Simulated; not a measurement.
# La in [Xe] 5d0.5 6s2 7s0.5: an all-electron calculation

Aim: the levels, the sizes of the orbitals and the parts of the energy of neutral lanthanum.

The numbers are computed with a radial shooting solver on a logarithmic mesh, Libxc functionals (scalar-relativistic Kohn-Sham, LDA (Slater exchange, Perdew-Zunger correlation), spin-polarised, spherical densities, point nucleus; open shells are filled with parallel spins first), except any that are marked as measured or tabulated.

### Step 1. Starting point

* element: lanthanum (Z = 57)
* charge: 0
* electrons: 57
* configuration: [Xe] 5d0.5 6s2 7s0.5

In the logs a row gives level, spin channel, occupation and eigenvalue; Etot, Ekin, Encl (electron-nucleus), Eh (Hartree) and Exc are energies, all in hartree; err is the last residual, it the number of iterations.

### Step 2. The run

Settings of this run:

```text
Z 57
configuration [Xe] 5d0.5 6s2 7s0.5 6p0 6d0
relativity scalar-relativistic
functional lda,pz
spin polarised
nucleus point
c 137.035999084
```

Run with:

```bash
> python run_ks.py task.json out
```

The same process makes all the runs of this session.

The log of the run:

```text
1s      1   1.0000       -1422.74080335
2s      1   1.0000        -226.60720425
2p      1   3.0000        -203.21130455
3s      1   1.0000         -48.52647995
3p      1   3.0000         -41.05496824
3d      1   5.0000         -30.29170874
4s      1   1.0000          -9.86160283
4p      1   3.0000          -7.42960768
4d      1   5.0000          -3.90988728
5s      1   1.0000          -1.52908415
5p      1   3.0000          -0.91725547
5d      1   0.5000          -0.19360266
6s      1   1.0000          -0.19457856
7s      1   0.5000          -0.03467275
6p      1   0.0000          -0.09254511
6d      1   0.0000          -0.01548265
1s      2   1.0000       -1422.74079222
2s      2   1.0000        -226.60666312
2p      2   3.0000        -203.21087367
3s      2   1.0000         -48.52612623
3p      2   3.0000         -41.05459547
3d      2   5.0000         -30.29122505
4s      2   1.0000          -9.86073211
4p      2   3.0000          -7.42875327
4d      2   5.0000          -3.90891169
5s      2   1.0000          -1.52370849
5p      2   3.0000          -0.91034668
5d      2   0.0000          -0.18527679
6s      2   1.0000          -0.18882087
7s      2   0.0000          -0.02922118
6p      2   0.0000          -0.08846898
6d      2   0.0000          -0.01088187
Etot -8486.809734238943
Ekin 8975.261625611149
Encl -20539.85200287993
Eh 3274.3263195265945
Exc -196.5456764967576
err 8.963508517535488e-09
it 13
```

Residual by iteration: 2.9e+00, 1.6e+00, 3.8e-01, 1.3e-02, 6.6e-03, 3.5e-04, 3.5e-04, 1.9e-04, 2.0e-05, 2.6e-06, 1.3e-06, 9.0e-09, 9.0e-09.

### Step 3. Orbitals and density

Sizes of the orbitals, from the radial functions (bohr):

```csv
level,occupation,energy (eV),<r>,outermost maximum (interpolated),90 % within,nodes
1s up,1,-38715,0.02509,0.0161,0.0452,0
1s down,1,-38715,0.02509,0.0161,0.0452,0
2s up,1,-6166.3,0.1075,0.0910,0.166,1
2s down,1,-6166.3,0.1075,0.0910,0.166,1
2p up,3,-5529.7,0.09428,0.0731,0.153,0
2p down,3,-5529.6,0.09428,0.0731,0.153,0
3s up,1,-1320.5,0.2856,0.261,0.419,2
3s down,1,-1320.5,0.2856,0.261,0.419,2
3p up,3,-1117.2,0.2835,0.255,0.425,1
3p down,3,-1117.2,0.2835,0.255,0.425,1
3d up,5,-824.28,0.2601,0.210,0.407,0
3d down,5,-824.27,0.2601,0.210,0.407,0
4s up,1,-268.35,0.6545,0.608,0.941,3
4s down,1,-268.32,0.6545,0.608,0.941,3
4p up,3,-202.17,0.6936,0.635,1.01,2
4p down,3,-202.15,0.6936,0.635,1.01,2
4d up,5,-106.39,0.7681,0.672,1.16,1
4d down,5,-106.37,0.7680,0.672,1.15,1
5s up,1,-41.608,1.551,1.40,2.23,4
5s down,1,-41.462,1.550,1.40,2.22,4
5p up,3,-24.960,1.796,1.58,2.62,3
5p down,3,-24.772,1.793,1.58,2.61,3
6s up,1,-5.295,4.130,3.62,6.00,5
5d up,0.5,-5.268,2.804,2.19,4.36,2
6s down,1,-5.138,4.157,3.64,6.04,5
5d down,0,-5.042,2.819,2.19,4.40,2
6p up,0,-2.518,5.476,4.60,8.17,4
6p down,0,-2.407,5.475,4.63,8.13,4
7s up,0.5,-0.943,11.28,10.3,16.0,6
7s down,0,-0.795,11.56,10.4,16.6,6
6d up,0,-0.421,12.45,11.2,18.2,3
6d down,0,-0.296,13.15,11.5,19.6,3
```

Radial density 4πr²ρ:

```csv
r (bohr),4πr²ρ (e/bohr)
0.000883,2.089
0.00146,4.888
0.00242,10.95
0.00400,22.85
0.00663,42.36
0.0110,64.89
0.0183,74.72
0.0303,66.32
0.0502,78.35
0.0831,97.27
0.137,71.82
0.228,83.80
0.377,35.79
0.624,34.50
1.03,13.09
1.71,6.418
2.85,1.542
4.72,0.5109
7.81,0.07605
12.9,0.04620
```

Electron localisation function: r (bohr), ELF and a bar.

```
 0.000883  1.00 ##############################
  0.00146  1.00 ##############################
  0.00242  1.00 ##############################
  0.00400  1.00 ##############################
  0.00663  1.00 ##############################
   0.0110  0.99 ##############################
   0.0183  0.89 ###########################
   0.0303  0.41 ############
   0.0502  0.48 ##############
   0.0831  0.74 ######################
    0.137  0.33 ##########
    0.228  0.73 ######################
    0.377  0.27 ########
    0.624  0.75 ######################
     1.03  0.32 ##########
     1.71  0.72 ######################
     2.85  0.19 ######
     4.72  0.70 #####################
     7.81  0.03 #
     12.9  1.00 ##############################
```

Radial Coulomb (F) and exchange (G) integrals, eV:

```csv
integral,shells,value
F0,"7s, 7s",2.170
F0,"7s, 5d",2.796
G2,"7s, 5d",0.133
F0,"7s, 6s",2.715
G0,"7s, 6s",0.118
F0,"7s, 5p",2.854
G1,"7s, 5p",0.057
F0,"7s, 6p",2.632
G1,"7s, 6p",0.330
F0,"5d, 5d",8.807
```

X-ray form factor f at sin θ/λ (1/Å): 0.05: 55.09, 0.15: 48.50, 0.25: 42.12, 0.4: 34.41, 0.6: 27.21, 1: 18.55, 1.5: 13.44.

### Step 4. What came out

| quantity | value |
| --- | --- |
| total energy | -8486.8097 hartree |
| exchange-correlation share of it | 2.32 % |
| −T/E | 1.0576 |
| highest occupied level | 7s up, -0.943 eV |
| most extended occupied level | 7s up, <r> = 11.3 bohr |
| radius at density 0.001 e/bohr³ | 5.28 bohr |
| maxima of the radial density | 4 |

What this shows: The radial density shows 4 maxima for 7 occupied principal shells; where shells overlap, one shows as a shoulder or not at all. −T/E is 1.058: with relativity the kinetic term as defined here no longer equals −E. This is not the tabulated ground configuration, so its levels and sizes aren't those of the ground state, and no measured value stands beside it.

The run behind this took 0.25 s (wall time) on one thread (processor not recorded).
